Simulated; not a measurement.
# FeClO: the cost of one run

Method: DFT PBE+U (U_eff = 4 eV on Fe 3d), scalar-relativistic, plane waves, PAW.

3 further runs of the same task are left out: 3 that didn't finish.

**1. The structure to begin with**

Symmetry: Pmmn, No. 59, orthorhombic system. Conventional cell: a = 3.311 Å, b = 3.762 Å, c = 7.675 Å, α = 90.00°, β = 90.00°, γ = 90.00°. Around Fe (site symmetry mm2) lie 4 O at 1.88 to 2.16 Å and 2 Cl at 2.30 Å. Cl (site symmetry mm2) has 2 Fe at 2.30 Å as nearest neighbours. O (site symmetry mm2) has 4 Fe at 1.88 to 2.16 Å as nearest neighbours.

As a file:

```cif
data_structure
_symmetry_space_group_name_H-M 'Pmmn:1'
_symmetry_Int_Tables_number 59
_cell_length_a 3.3110
_cell_length_b 3.7625
_cell_length_c 7.6754
_cell_angle_alpha 90.000
_cell_angle_beta 90.000
_cell_angle_gamma 90.000
_cell_volume 95.62
loop_
_atom_site_label
_atom_site_type_symbol
_atom_site_symmetry_multiplicity
_atom_site_Wyckoff_symbol
_atom_site_fract_x
_atom_site_fract_y
_atom_site_fract_z
_atom_site_occupancy
Fe1 Fe 2 b 0.50000 0.00000 0.09700 1
Cl1 Cl 2 a 0.00000 0.00000 0.30500 1
O1 O 2 a 0.00000 0.00000 0.91700 1
```

Starting moments: Fe 5.00 μB.

**2. A coarse mesh, to find the state of the open shells**

File input.yaml:

```yaml
crystal:
  lattice:
    - [3.3109635357, 0.0, 0.0]
    - [0.0, 3.7624585633, 0.0]
    - [0.0, 0.0, 7.6754154691]
  atoms:
    - { symbol: Fe, position: [0.5, 0.0, 0.097], spin: 5.0 }
    - { symbol: Fe, position: [0.0, 0.5, 0.903], spin: 5.0 }
    - { symbol: Cl, position: [0.0, 0.0, 0.305] }
    - { symbol: Cl, position: [0.5, 0.5, 0.695] }
    - { symbol: O, position: [0.0, 0.0, 0.917] }
    - { symbol: O, position: [0.5, 0.5, 0.083] }
basis:
  ecutwfc: 420
  ecutrho_ratio: 4
kpoints:
  mp_grid: { grid: [4, 4, 2] }
hamiltonian:
  xc: pbe
  hubbard: { sites: [{ species: Fe, l: d, u_eff: 4.0 }] }
scf:
  occupations: { method: gaussian, width: 0.05 }
output:
  forces: true
  stress: true
  eigenvalues: true
  populations: true
  hubbard: { sites: [{ species: Fe, l: d }] }
magnetization:
  spin_polarized: true
```

Started as:

```
$ dft run input.yaml --threads 4 --pin off --max-ram 7168MiB --backend cpu --events-out ev --progress --plain --runs-dir out
```

**Question.** How long does this run take on 4 threads of Arm Neoverse V1, shared host, and how much memory does it need?

About 4.6 s, with a peak of 0.52 GiB.
